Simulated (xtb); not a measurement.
# C2H8AlNS (SMILES C[NH][AlH][S]C) at GFN2-xTB

Aim: a structure relaxation of C2H8AlNS. 

The results are computed with xtb 6.7.1 later snapshot.

1 further run of the same task is left out (set aside as unsound or not needed).

### Step 1. The molecule

C2H8AlNS has 13 atoms, charge 0, and is taken as a singlet. SMILES: `C[NH][AlH][S]C`. All atoms were displaced at random from a relaxed shape. The run starts from this shape.

Bond lengths: C1–N2 1.502 Å, N2–Al3 1.906 Å, Al3–S4 2.229 Å, S4–C5 1.920 Å, C1–H6 1.174 Å, C1–H7 0.968 Å, C1–H8 1.094 Å, N2–H9 0.904 Å, Al3–H10 1.386 Å, C5–H11 1.144 Å, C5–H12 1.079 Å, C5–H13 0.963 Å. Some angles: C1–N2–Al3 132.5°, N2–Al3–S4 123.2°, Al3–S4–C5 97.0°, C1–N2–H9 120.5°, Al3–N2–H9 107.0°, N2–C1–H6 101.8°, N2–C1–H7 109.7°, N2–C1–H8 106.0°, N2–Al3–H10 114.7°, S4–Al3–H10 121.2°.

### Step 2. A geometry optimisation at GFN2-xTB

xtb.inp reads:

```
$opt
   engine=lbfgs
$end
```

mol.xyz reads:

```xyz
13

C     -1.071660     1.427830     0.713520
N      0.153600     0.792640     1.305920
Al     1.660090    -0.077100     0.525870
S      1.661140    -0.892630    -1.548770
C     -0.172130    -1.462560    -1.576370
H     -1.931160     0.855170     1.270740
H     -1.037310     1.363770    -0.252230
H     -1.102210     2.447690     1.107910
H      0.275440     0.779780     2.201120
H      2.835000     0.036570     1.253010
H     -0.098390    -2.597980    -1.455170
H     -0.527730    -1.313060    -2.584360
H     -0.733920    -1.171840    -0.850510
```

The run is started by

```sh
$ xtb --opt normal --input xtb.inp --gfn 2 --parallel 1 -- mol.xyz > mol.out
```

What it wrote:

```text
* xtb version 6.7.1
[...]
          :  # basis functions                  40          :
[...]
          :  # electrons                        30          :
[...]
          :  Hamiltonian                  GFN2-xTB          :
[...]
          :  net charge                          0          :
          :  unpaired electrons                  0          :
[...]
   *** convergence criteria satisfied after 13 iterations ***
[...]
   *** GEOMETRY OPTIMIZATION CONVERGED AFTER 8 CYCLES ***
[...]
   *** convergence criteria satisfied after 3 iterations ***
[...]
         ::                     SUMMARY                     ::
         :::::::::::::::::::::::::::::::::::::::::::::::::::::
         :: total energy             -15.630030464183 Eh    ::
         :: gradient norm              0.000854347238 Eh/a0 ::
         :: HOMO-LUMO gap              3.806129054012 eV    ::
         ::.................................................::
         :: SCC energy               -15.798835104523 Eh    ::
         :: -> isotropic ES            0.042782554931 Eh    ::
         :: -> anisotropic ES          0.005181424738 Eh    ::
         :: -> anisotropic XC          0.008277907780 Eh    ::
         :: -> dispersion             -0.007635653119 Eh    ::
         :: repulsion energy           0.168804640341 Eh    ::
         :: add. restraining           0.000000000000 Eh    ::
         :: total charge              -0.000000000000 e     ::
         :::::::::::::::::::::::::::::::::::::::::::::::::::::
[...]
        15        2.0000           -0.3691507             -10.0451 (HOMO)
        16                         -0.2292780              -6.2390 (LUMO)
[...]
     #   Z          covCN         q      C6AA      α(0)
     1   6          3.691    -0.014    21.016     6.560
     2   7          2.550    -0.346    28.929     7.988
     3  13          2.531     0.373    94.954    19.986
     4  16          1.806    -0.277   153.011    20.820
     5   6          3.746    -0.047    21.489     6.612
     6   1          0.924     0.028     2.610     2.526
     7   1          0.925     0.048     2.351     2.398
     8   1          0.924     0.031     2.576     2.510
     9   1          0.867     0.154     1.374     1.836
    10   1          0.885    -0.141     7.267     4.219
    11   1          0.925     0.058     2.218     2.329
    12   1          0.925     0.066     2.133     2.284
    13   1          0.925     0.068     2.105     2.269
[...]
     #   Z sym  total        # sym  WBO       # sym  WBO       # sym  WBO
 ---------------------------------------------------------------------------
     1   6      3.984 --     2      1.003     8      0.981     6      0.981
                             7      0.979
     2   7      3.273 --     3      1.251     1      1.003     9      0.920
     3  13      3.506 --     2      1.251     4      1.181    10      0.866
     4  16      2.278 --     3      1.181     5      0.962
     5   6      3.977 --    11      0.985    12      0.985    13      0.964
                             4      0.962
     6   1      0.999 --     1      0.981
     7   1      0.998 --     1      0.979
     8   1      0.999 --     1      0.981
     9   1      0.976 --     2      0.920
    10   1      0.980 --     3      0.866
    11   1      0.997 --     5      0.985
[...]
molecular dipole:
                 x           y           z       tot (Debye)
 q only:       -0.922       0.058       0.275
   full:       -1.139       0.152       0.697       3.416
molecular quadrupole (traceless):
[...]
          | TOTAL ENERGY              -15.630030464183 Eh   |
          | GRADIENT NORM               0.000854347238 Eh/α |
          | HOMO-LUMO GAP               3.806129054012 eV   |
           -------------------------------------------------
[...]
```

Standard error:

```text
normal termination of xtb
```

It also wrote xtbopt.xyz:

```text
13
 energy: -15.630030464183 gnorm: 0.000854347238 xtb: 6.7.1
C           -1.05975770641010        1.39410671213911        0.80686197677674
N            0.17542778640143        0.74643445643588        1.24423000078396
Al           1.60651122339631       -0.00038505971593        0.48203810275589
S            1.60991578845361       -0.90510430448842       -1.52359960765775
C           -0.11677556769255       -1.54531102805415       -1.60051574209754
H           -1.94090756313457        0.89610818052318        1.22582416850954
H           -1.12114072086281        1.35333647052476       -0.27966339594698
H           -1.08459035831210        2.44563454887646        1.10822804700925
H            0.26284024377229        0.84026890166942        2.25255998636286
H            2.90819893616362       -0.02529300025051        1.27908333791056
H           -0.08697475472681       -2.62498237858853       -1.49477422047488
H           -0.51588218323038       -1.28176934702771       -2.57471809852038
H           -0.72610007395743       -1.10477353120173       -0.81487530799330
```

Run time: 0.062 s. Hardware: 1 thread of Arm Neoverse V2, shared host.

The path in brief:

| step | energy from the first frame kept (eV) |
| --- | --- |
| 0 | 0.0000 |
| 1 | -1.4466 |
| 2 | -1.6532 |
| 3 | -1.6569 |
| 4 | -1.6753 |
| 5 | -1.6766 |
| 6 | -1.6772 |
| 7 | -1.6774 |
| 8 | -1.6775 |
| 9 | -1.6775 |

After the run. Bond lengths: C1–N2 1.462 Å, N2–Al3 1.785 Å, Al3–S4 2.200 Å, S4–C5 1.843 Å, C1–H6 1.095 Å, C1–H7 1.089 Å, C1–H8 1.094 Å, N2–H9 1.016 Å, Al3–H10 1.527 Å, C5–H11 1.085 Å, C5–H12 1.085 Å, C5–H13 1.087 Å. Some angles: C1–N2–Al3 137.3°, N2–Al3–S4 124.2°, Al3–S4–C5 100.3°, C1–N2–H9 109.2°, Al3–N2–H9 113.2°, N2–C1–H6 111.3°, N2–C1–H7 109.2°, N2–C1–H8 111.3°, N2–Al3–H10 117.9°, S4–Al3–H10 117.9°.

### Step 3. Results

Level: GFN2-xTB.

| quantity | value |
| --- | --- |
| total energy at the end | -15.63003 Eh |
| dipole moment | 3.42 D |
| HOMO energy | -10.05 eV |
| LUMO energy | -6.24 eV |
| HOMO–LUMO gap | 3.81 eV |
| dispersion energy | -20.05 kJ/mol |
| mean polarisability (D4 model) | 82.3 bohr³ |

In words: At the final geometry: Bond lengths: C1–N2 1.462 Å, N2–Al3 1.785 Å, Al3–S4 2.200 Å, S4–C5 1.843 Å, C1–H6 1.095 Å, C1–H7 1.089 Å, C1–H8 1.094 Å, N2–H9 1.016 Å, Al3–H10 1.527 Å, C5–H11 1.085 Å, C5–H12 1.085 Å, C5–H13 1.087 Å. Some angles: C1–N2–Al3 137.3°, N2–Al3–S4 124.2°, Al3–S4–C5 100.3°, C1–N2–H9 109.2°, Al3–N2–H9 113.2°, N2–C1–H6 111.3°, N2–C1–H7 109.2°, N2–C1–H8 111.3°, N2–Al3–H10 117.9°, S4–Al3–H10 117.9°. 
